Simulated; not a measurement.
# Sn3PN: the cost of one run

Method: DFT PBE, scalar-relativistic, plane waves, PAW.

1 further run of the same task is left out (it didn't finish).

### 1 Starting point

It takes space group Pm-3m (No. 221, cubic). The conventional cell has a = 4.694 Å, b = 4.694 Å, c = 4.694 Å, α = 90.00°, β = 90.00°, γ = 90.00°. Sn (site symmetry 4/mmm) is surrounded by 2 N at 2.35 Å and 8 Sn at 3.32 Å and 4 P at 3.32 Å. Around P (site symmetry m-3m) lie 12 Sn at 3.32 Å. N (site symmetry m-3m) has 6 Sn at 2.35 Å in its first shell of neighbours.

Structure file:

```xyz
5
Lattice="4.6942 0.0000 0.0000 0.0000 4.6942 0.0000 0.0000 0.0000 4.6942" Properties=species:S:1:pos:R:3 pbc="T T T"
Sn    0.0000    2.3471    2.3471
Sn    2.3471    2.3471    0.0000
Sn    2.3471    0.0000    2.3471
P     0.0000    0.0000    0.0000
N     2.3471    2.3471    2.3471
```

The cell is invented: species swapped into a database cell of PrRh3C (Pm-3m, No. 221), with P on the Pr sites, Sn on the Rh sites and N on the C sites. The dimensions are guesses.

### 2 Probe: one point on a coarse mesh

Input file input.yaml:

```yaml
crystal:
  lattice:
    - [4.69423636, 0.0, 0.0]
    - [0.0, 4.69423636, 0.0]
    - [0.0, 0.0, 4.69423636]
  atoms:
    - { symbol: Sn, position: [0.0, 0.5, 0.5] }
    - { symbol: Sn, position: [0.5, 0.5, 0.0] }
    - { symbol: Sn, position: [0.5, 0.0, 0.5] }
    - { symbol: P, position: [0.0, 0.0, 0.0] }
    - { symbol: "N", position: [0.5, 0.5, 0.5] }
basis:
  ecutwfc: 420
kpoints:
  mp_grid: { grid: [4, 4, 4] }
hamiltonian:
  xc: pbe
scf:
  occupations: { method: gaussian, width: 0.1 }
  lower_state_search: "off"
output:
  forces: true
  stress: true
  eigenvalues: true
```

Launch:

```
$ dft run input.yaml --threads 1 --pin off --max-ram 2560MiB --backend cpu --events-out ev --progress --plain --runs-dir out
```

What time and memory should one allow on 1 thread of Arm Neoverse V1, shared host?

About 2.3 s, with a peak of 0.34 GiB.
